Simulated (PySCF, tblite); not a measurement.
# C₃H₆OSr (+2), an ion with solvent molecules: infrared bands, NMR shifts, interaction energy and spin-spin couplings, part 2 of 3

tblite 0.8.0 and PySCF 2.14.0. Atoms count from 0, parts from 1.

## 6. Counterpoise and decomposition: PBE0-D3(BJ)/def2-TZVP

Job settings and geometry (Å):

```
{"job": {"kind": "inter", "xc": "PBE0", "basis": "def2-TZVP", "disp": "d3bj", "pairs": false}, "charge": 2, "multiplicity": 1, "parts": [{"atoms": "0-0", "charge": 2, "multiplicity": 1}, {"atoms": "1-10", "charge": 0, "multiplicity": 1}]}
Sr    -0.846571    -3.708168    -1.057079
C      0.774262    -0.573835    -3.745984
C      0.243924    -1.941423    -3.892315
C      0.168995    -2.562632    -5.227512
O     -0.146914    -2.578714    -2.878588
H      0.439204     0.071458    -4.573226
H      1.875110    -0.634309    -3.853409
H      0.536924    -0.125471    -2.773811
H      0.055661    -3.652653    -5.183149
H     -0.717866    -2.135440    -5.736045
H      1.029197    -2.276791    -5.851897
```

Method: PBE0-D3(BJ)/def2-TZVP interaction energy, counterpoise and uncorrected, gas phase.

Standard output:

```text
part 1, own basis, geometry of the cluster
coarse grid: 8088 points
cycle   1  E = -30.0579431671  dE = -1.009e+00  |g| = 1.805e-01  |ddm| = 2.531e+00
cycle   2  E = -30.0647905057  dE = -6.847e-03  |g| = 4.215e-02  |ddm| = 4.283e-01
cycle   3  E = -30.0652054930  dE = -4.150e-04  |g| = 9.762e-04  |ddm| = 7.226e-02
cycle   4  E = -30.0652057020  dE = -2.090e-07  |g| = 1.930e-05  |ddm| = 2.060e-03
final grid: 14048 points
cycle   5  E = -30.0652057966  dE = -8.234e-11  |g| = 2.984e-06  |ddm| = 5.023e-05
converged SCF energy = -30.0652057966

part 2, own basis, geometry of the cluster
coarse grid: 8064 points
cycle   1  E = -192.8634755945  dE =  3.723e-01  |g| = 8.253e-01  |ddm| = 2.188e+00
cycle   2  E = -192.3222829914  dE =  5.412e-01  |g| = 1.828e+00  |ddm| = 8.511e+00
cycle   3  E = -192.9983229027  dE = -6.760e-01  |g| = 1.737e-01  |ddm| = 7.756e+00
cycle   4  E = -193.0047549594  dE = -6.432e-03  |g| = 6.478e-02  |ddm| = 1.696e-01
cycle   5  E = -193.0057091995  dE = -9.542e-04  |g| = 7.652e-03  |ddm| = 4.301e-02
cycle   6  E = -193.0057198556  dE = -1.066e-05  |g| = 2.107e-03  |ddm| = 1.566e-02
cycle   7  E = -193.0057206696  dE = -8.140e-07  |g| = 4.864e-04  |ddm| = 3.963e-03
final grid: 77064 points
cycle   8  E = -192.9974464879  dE = -2.915e-05  |g| = 1.058e-02  |ddm| = 4.311e-02
cycle   9  E = -192.9973782616  dE =  6.823e-05  |g| = 2.169e-02  |ddm| = 2.430e-02
cycle  10  E = -192.9974673110  dE = -8.905e-05  |g| = 1.983e-03  |ddm| = 2.075e-02
cycle  11  E = -192.9974681053  dE = -7.944e-07  |g| = 1.890e-04  |ddm| = 2.348e-03
cycle  12  E = -192.9974681136  dE = -8.281e-09  |g| = 2.527e-05  |ddm| = 1.520e-04
cycle  13  E = -192.9974681138  dE = -1.754e-10  |g| = 5.015e-06  |ddm| = 3.590e-05
converged SCF energy = -192.9974681138

part 1, own basis, relaxed alone: E = -30.0652057966 (as before)

part 2, own basis, relaxed alone
coarse grid: 8064 points
cycle   1  E = -192.8825180653  dE =  3.729e-01  |g| = 7.927e-01  |ddm| = 2.200e+00
cycle   2  E = -192.4992025333  dE =  3.833e-01  |g| = 1.619e+00  |ddm| = 6.781e+00
cycle   3  E = -193.0034377873  dE = -5.042e-01  |g| = 1.611e-01  |ddm| = 5.959e+00
cycle   4  E = -193.0091077981  dE = -5.670e-03  |g| = 5.223e-02  |ddm| = 1.591e-01
cycle   5  E = -193.0097265064  dE = -6.187e-04  |g| = 5.580e-03  |ddm| = 3.719e-02
cycle   6  E = -193.0097319217  dE = -5.415e-06  |g| = 1.556e-03  |ddm| = 8.859e-03
final grid: 77064 points
cycle   7  E = -193.0026725588  dE = -2.311e-05  |g| = 1.202e-02  |ddm| = 4.171e-02
cycle   8  E = -193.0025960728  dE =  7.649e-05  |g| = 2.357e-02  |ddm| = 3.044e-02
cycle   9  E = -193.0026990875  dE = -1.030e-04  |g| = 1.766e-03  |ddm| = 2.393e-02
cycle  10  E = -193.0026997196  dE = -6.321e-07  |g| = 1.781e-04  |ddm| = 2.014e-03
cycle  11  E = -193.0026997269  dE = -7.384e-09  |g| = 3.427e-05  |ddm| = 1.831e-04
cycle  12  E = -193.0026997272  dE = -2.941e-10  |g| = 9.019e-06  |ddm| = 6.398e-05
converged SCF energy = -193.0026997272

cluster
final grid: 91112 points
cycle   1  E = -223.1642034339  dE = -5.562e-02  |g| = 3.525e-01  |ddm| = 1.979e+00
cycle   2  E = -223.0940711216  dE =  7.013e-02  |g| = 7.162e-01  |ddm| = 7.664e-01
cycle   3  E = -223.1906754800  dE = -9.660e-02  |g| = 3.925e-02  |ddm| = 4.528e-01
cycle   4  E = -223.1909777247  dE = -3.022e-04  |g| = 9.064e-03  |ddm| = 4.362e-02
cycle   5  E = -223.1909940342  dE = -1.631e-05  |g| = 3.826e-03  |ddm| = 8.933e-03
cycle   6  E = -223.1909977436  dE = -3.709e-06  |g| = 8.259e-04  |ddm| = 3.341e-03
cycle   7  E = -223.1909978934  dE = -1.498e-07  |g| = 2.242e-04  |ddm| = 6.261e-04
cycle   8  E = -223.1909979039  dE = -1.057e-08  |g| = 7.514e-05  |ddm| = 2.068e-04
cycle   9  E = -223.1909979051  dE = -1.210e-09  |g| = 8.592e-06  |ddm| = 6.818e-05
cycle  10  E = -223.1909979052  dE = -1.580e-11  |g| = 1.403e-06  |ddm| = 9.267e-06
converged SCF energy = -223.1909979052

part 1 in the basis of the cluster
final grid: 91112 points
cycle   1  E = -30.0652062311  dE = -4.944e-07  |g| = 3.304e-05  |ddm| = 1.147e-02
cycle   2  E = -30.0652062314  dE = -2.601e-10  |g| = 4.428e-06  |ddm| = 1.961e-04
converged SCF energy = -30.0652062314

part 2 in the basis of the cluster
final grid: 91112 points
cycle   1  E = -192.9981511845  dE = -6.892e-04  |g| = 4.791e-03  |ddm| = 4.279e-01
cycle   2  E = -192.9981530270  dE = -1.843e-06  |g| = 6.841e-03  |ddm| = 3.425e-02
cycle   3  E = -192.9981610177  dE = -7.991e-06  |g| = 1.880e-03  |ddm| = 7.848e-03
cycle   4  E = -192.9981616226  dE = -6.049e-07  |g| = 6.854e-04  |ddm| = 1.609e-03
cycle   5  E = -192.9981617379  dE = -1.153e-07  |g| = 2.133e-05  |ddm| = 8.247e-04
cycle   6  E = -192.9981617380  dE = -1.192e-10  |g| = 1.007e-05  |ddm| = 6.854e-05
converged SCF energy = -192.9981617380

Interaction energy (kcal/mol)
  counterpoise      -82.045
  uncorrected       -82.484
  dispersion part    -1.956
  deformation         3.277
  binding           -78.768

Decomposition of the uncorrected value (kcal/mol)
  electrostatic     -63.084
  Pauli              34.271
  orbital           -51.716
  dispersion         -1.956

Charge of each part in the cluster: 1.879 0.121
```

It took 95 s on 1 thread of Intel Xeon at 2.50GHz, shared host; peak memory 0.61 GiB.

Contacts at this geometry (a selection, picked against the atoms' radii; other short pairs can be missing):

```
   atoms  distance (Å)  kind (by distance and angle)  angle (°)
Sr0···O4          2.25              bonding distance          –
```

The decomposition goes in steps from the parts' own densities: electrostatics between them unchanged, then the rise on making their orbitals orthogonal (called Pauli here; it holds the exchange-correlation between the parts too, so it can be small or negative at long range), then orbital relaxation, then the dispersion term. Charges of the parts share the cluster's density out in proportion to the parts' own densities.

The SCF energies in the log hold no dispersion term; the tabulated energies do.

The parts:

```
part   SMILES  deformation (kcal/mol)  HOMO alone (eV)  charge in the cluster (e)
   1   [Sr+2]                    0.00           -38.61                      1.879
   2  CC(C)=O                    3.28            -7.23                      0.121
```

0.56 electrons are displaced on forming the cluster; the change lies nearest to O4 32 %; Sr0 15 %; C2 14 %; 4 H atoms about 6 % each.

## 7. Indirect couplings: B3LYP/def2-TZVP+pcJ-1

Settings changed since step 6:

```diff
@@ -1,2 +1,2 @@
-{"job": {"kind": "inter", "xc": "PBE0", "basis": "def2-TZVP", "disp": "d3bj", "pairs": false}, "charge": 2, "multiplicity": 1, "parts": [{"atoms": "0-0", "charge": 2, "multiplicity": 1}, {"atoms": "1-10", "charge": 0, "multiplicity": 1}]}
+{"job": {"kind": "j", "xc": "B3LYP", "basis": "pcJ-1"}, "charge": 2, "multiplicity": 1, "parts": [{"atoms": "0-0", "charge": 2, "multiplicity": 1}, {"atoms": "1-10", "charge": 0, "multiplicity": 1}]}
 Sr    -0.846571    -3.708168    -1.057079
```

Level: B3LYP/pcJ-1 Sr:def2-TZVP indirect spin-spin coupling, non-relativistic, gas phase.

Standard output:

```text
coarse grid: 43640 points
cycle   1  E = -223.2152007855  dE = -6.123e-01  |g| = 9.217e-01  |ddm| = 3.494e+00
cycle   2  E = -222.6553817905  dE =  5.598e-01  |g| = 1.927e+00  |ddm| = 1.703e+00
cycle   3  E = -223.3630344381  dE = -7.077e-01  |g| = 2.209e-01  |ddm| = 1.273e+00
cycle   4  E = -223.3721077936  dE = -9.073e-03  |g| = 8.856e-02  |ddm| = 2.117e-01
cycle   5  E = -223.3737792231  dE = -1.671e-03  |g| = 1.117e-02  |ddm| = 5.797e-02
cycle   6  E = -223.3738011334  dE = -2.191e-05  |g| = 5.377e-03  |ddm| = 1.282e-02
cycle   7  E = -223.3738084482  dE = -7.315e-06  |g| = 5.229e-04  |ddm| = 4.275e-03
final grid: 91112 points
cycle   8  E = -223.3738554263  dE = -8.545e-08  |g| = 9.033e-04  |ddm| = 2.182e-03
cycle   9  E = -223.3738549873  dE =  4.390e-07  |g| = 1.820e-03  |ddm| = 1.679e-03
cycle  10  E = -223.3738555883  dE = -6.010e-07  |g| = 1.370e-04  |ddm| = 1.066e-03
cycle  11  E = -223.3738555925  dE = -4.152e-09  |g| = 2.054e-05  |ddm| = 9.488e-05
cycle  12  E = -223.3738555925  dE = -8.794e-11  |g| = 4.329e-06  |ddm| = 2.006e-05
converged SCF energy = -223.3738555925

Indirect spin-spin couplings (Hz)
  i      j    bonds     total        FC       PSO       DSO        SD
  1 C    2 C    1     41.217    44.548    -3.971     0.228     0.412
  1 C    3 C    2      8.798     9.197    -0.328    -0.033    -0.038
  1 C    4 O    2     -1.616    -3.351     1.688     0.033     0.014
  1 C    5 H    1    143.648   141.968     0.916     0.608     0.156
  1 C    6 H    1    132.073   130.187     1.159     0.627     0.100
  1 C    7 H    1    146.947   145.255     0.885     0.631     0.175
  1 C    8 H    3      5.405     5.400     0.458    -0.487     0.033
  1 C    9 H    3     -0.840    -0.799     0.107    -0.150     0.001
  1 C   10 H    3      0.644     0.760    -0.065     0.003    -0.054
  2 C    3 C    1     41.193    44.503    -3.953     0.228     0.415
  2 C    4 O    1     27.324    11.026    16.569    -0.101    -0.170
  2 C    5 H    2     -0.936    -0.397    -0.567    -0.060     0.088
  2 C    6 H    2     -2.992    -3.307    -0.033     0.011     0.337
  2 C    7 H    2     -5.798    -5.131    -0.510    -0.150    -0.008
  2 C    8 H    2     -5.751    -5.105    -0.494    -0.147    -0.005
  2 C    9 H    2     -3.138    -3.502    -0.001     0.014     0.351
  2 C   10 H    2     -0.795    -0.200    -0.603    -0.066     0.074
  3 C    4 O    2     -1.621    -3.354     1.686     0.033     0.013
  3 C    5 H    3      0.500     0.615    -0.060    -0.002    -0.052
  3 C    6 H    3     -0.775    -0.729     0.091    -0.137    -0.001
  3 C    7 H    3      5.564     5.559     0.460    -0.490     0.035
  3 C    8 H    1    146.652   144.957     0.890     0.630     0.174
  3 C    9 H    1    131.335   129.433     1.176     0.628     0.098
  3 C   10 H    1    144.822   143.158     0.897     0.606     0.162
  4 O    5 H    3     -5.612    -6.071     0.140     0.285     0.035
  4 O    6 H    3     -2.707    -2.677    -0.046     0.196    -0.180
  4 O    7 H    3     -3.435    -4.007     0.485     0.007     0.081
  4 O    8 H    3     -3.401    -3.962     0.476     0.008     0.078
  4 O    9 H    3     -2.573    -2.514    -0.052     0.187    -0.194
  4 O   10 H    3     -5.852    -6.336     0.153     0.290     0.041
  5 H    6 H    2    -26.405   -26.468     2.372    -2.308         -
  5 H    7 H    2    -10.019   -10.065     2.862    -2.817         -
  5 H    8 H    4      2.668     2.752     1.662    -1.747         -
  5 H    9 H    4      3.879     3.911    -0.685     0.653         -
  5 H   10 H    4     -0.320    -0.268    -0.467     0.415         -
  6 H    7 H    2    -18.571   -18.640     2.661    -2.592         -
  6 H    9 H    4      7.634     7.735     1.317    -1.417         -
  6 H   10 H    4      3.626     3.654    -0.743     0.714         -
  7 H    8 H    4      2.518     2.620     1.791    -1.893         -
  7 H   10 H    4      2.483     2.566     1.657    -1.741         -
  8 H    9 H    2    -19.393   -19.464     2.639    -2.568         -
  8 H   10 H    2     -9.668    -9.713     2.871    -2.827         -

== part 2 alone, relaxed ==
coarse grid: 8064 points
cycle   1  E = -192.9844522705  dE =  3.480e-01  |g| = 8.490e-01  |ddm| = 2.374e+00
cycle   2  E = -192.4988577973  dE =  4.856e-01  |g| = 1.791e+00  |ddm| = 2.933e+00
cycle   3  E = -193.1172267407  dE = -6.184e-01  |g| = 1.997e-01  |ddm| = 2.385e+00
cycle   4  E = -193.1258264264  dE = -8.600e-03  |g| = 6.778e-02  |ddm| = 1.777e-01
cycle   5  E = -193.1268589553  dE = -1.033e-03  |g| = 7.205e-03  |ddm| = 4.466e-02
cycle   6  E = -193.1268678407  dE = -8.885e-06  |g| = 2.421e-03  |ddm| = 5.112e-03
final grid: 77064 points
cycle   7  E = -193.1695872308  dE = -8.412e-05  |g| = 8.295e-03  |ddm| = 1.276e-02
cycle   8  E = -193.1695529778  dE =  3.425e-05  |g| = 1.577e-02  |ddm| = 1.698e-02
cycle   9  E = -193.1695988734  dE = -4.590e-05  |g| = 2.082e-03  |ddm| = 1.275e-02
cycle  10  E = -193.1695996690  dE = -7.956e-07  |g| = 3.892e-04  |ddm| = 1.460e-03
cycle  11  E = -193.1695997023  dE = -3.330e-08  |g| = 2.476e-05  |ddm| = 2.648e-04
cycle  12  E = -193.1695997024  dE = -1.517e-10  |g| = 7.304e-06  |ddm| = 4.418e-05
converged SCF energy = -193.1695997024

Indirect spin-spin couplings (Hz)
  i      j    bonds     total        FC       PSO       DSO        SD
  0 C    1 C    1     43.392    44.266    -1.889     0.233     0.781
  0 C    2 C    2     19.164    19.542    -0.282    -0.022    -0.075
  0 C    3 O    2     -2.086    -3.670     1.674     0.048    -0.139
  0 C    4 H    1    130.600   128.499     1.322     0.613     0.166
  0 C    5 H    1    129.559   127.435     1.348     0.614     0.162
  0 C    6 H    1    142.366   140.589     0.960     0.615     0.202
  0 C    7 H    3      5.408     5.383     0.452    -0.482     0.055
  0 C    8 H    3     -0.402    -0.347     0.059    -0.079    -0.034
  0 C    9 H    3     -0.220    -0.163     0.015    -0.028    -0.044
  1 C    2 C    1     43.377    44.249    -1.887     0.233     0.782
  1 C    3 O    1     31.112    13.297    20.444    -0.065    -2.563
  1 C    4 H    2     -4.205    -4.184    -0.124    -0.026     0.129
  1 C    5 H    2     -5.032    -5.122    -0.050    -0.010     0.149
  1 C    6 H    2     -6.020    -5.596    -0.328    -0.082    -0.014
  1 C    7 H    2     -6.027    -5.604    -0.328    -0.082    -0.013
  1 C    8 H    2     -5.082    -5.179    -0.044    -0.009     0.151
  1 C    9 H    2     -4.147    -4.118    -0.130    -0.027     0.128
  2 C    3 O    2     -2.082    -3.665     1.674     0.048    -0.139
  2 C    4 H    3     -0.238    -0.181     0.017    -0.031    -0.044
  2 C    5 H    3     -0.386    -0.332     0.056    -0.076    -0.034
  2 C    6 H    3      5.427     5.402     0.452    -0.483     0.055
  2 C    7 H    1    142.321   140.544     0.961     0.615     0.202
  2 C    8 H    1    129.473   127.347     1.350     0.614     0.162
  2 C    9 H    1    130.711   128.612     1.320     0.613     0.167
  3 O    4 H    3     -2.370    -2.858     0.235     0.293    -0.040
  3 O    5 H    3     -2.181    -2.480     0.137     0.268    -0.106
  3 O    6 H    3     -1.390    -2.014     0.602     0.038    -0.015
  3 O    7 H    3     -1.390    -2.013     0.601     0.038    -0.015
  3 O    8 H    3     -2.171    -2.458     0.131     0.266    -0.110
  3 O    9 H    3     -2.381    -2.881     0.241     0.295    -0.036
  4 H    5 H    2    -20.092   -20.231     2.590    -2.451         -
  4 H    6 H    2    -12.274   -12.361     2.816    -2.730         -
  4 H    7 H    4      0.597     0.686     1.574    -1.663         -
  4 H    8 H    4      0.978     0.979    -0.942     0.942         -
  4 H    9 H    4     -0.953    -0.874     0.309    -0.388         -
  5 H    6 H    2    -13.957   -14.051     2.770    -2.677         -
  5 H    7 H    4     -0.162    -0.069     1.448    -1.541         -
  5 H    8 H    4     -0.662    -0.566     0.837    -0.933         -
  5 H    9 H    4      0.999     0.997    -0.960     0.961         -
  6 H    7 H    4      3.652     3.763     1.762    -1.873         -
  6 H    8 H    4     -0.165    -0.072     1.454    -1.548         -
  6 H    9 H    4      0.602     0.692     1.570    -1.659         -
  7 H    8 H    2    -14.108   -14.202     2.765    -2.671         -
  7 H    9 H    2    -12.165   -12.251     2.819    -2.733         -
```

It took 88 s on 1 thread of Intel Xeon at 2.50GHz, shared host; peak memory 0.81 GiB.

A choice of the couplings up to four bonds, sorted by the number of bonds, with means over like pairs; isotopes 13C, 1H, 17O:

```
 pair  bonds  J (Hz)  Fermi contact (Hz)  dihedral (°)
C1–H7      1   146.8               145.1             –
C1–H5      1   144.2               142.6             –
C1–H6      1   131.7               129.8             –
C1–C2      1    41.2                44.5             –
C2–O4      1    27.3                11.0             –
H5–H6      2   -26.4               -26.5             –
H6–H7      2   -19.0               -19.1             –
H5–H7      2    -9.8                -9.9             –
C1–C3      2     8.8                 9.2             –
C2–H7      2    -5.8                -5.1             –
C2–H6      2    -3.1                -3.4             –
C1–O4      2    -1.6                -3.4             –
O4–H5      3    -5.7                -6.2          -141
C1–H8      3     5.5                 5.5           162
O4–H7      3    -3.4                -4.0           -15
O4–H6      3    -2.6                -2.6           105
H6–H9      4     7.6                 7.7             –
H5–H9      4     3.8                 3.8             –
H5–H8      4     2.6                 2.7             –
H7–H8      4     2.5                 2.6             –
```

The spin-dipole term was solved for some atoms only; pairs without it lack that part.

The response was solved for the nuclei of C, H, O alone, so couplings that need other nuclei can be missing.

Quadrupole couplings from the field gradients of the same density:

```
atom  isotope  eQq/h (MHz)     η
  O4      17O        9.073  0.34
```

Against the parts alone, each relaxed by itself:

```
  pair  alone (Hz)  in the cluster  change (Hz)
C3–H10       130.7           144.8        +14.1
 C1–H5       130.6           143.6        +13.0
 C1–C3        19.2             8.8        -10.4
 H6–H9        -0.7             7.6         +8.3
 H5–H6       -20.1           -26.4         -6.3
 H8–H9       -14.1           -19.4         -5.3
```

[end of part 2 of 3]
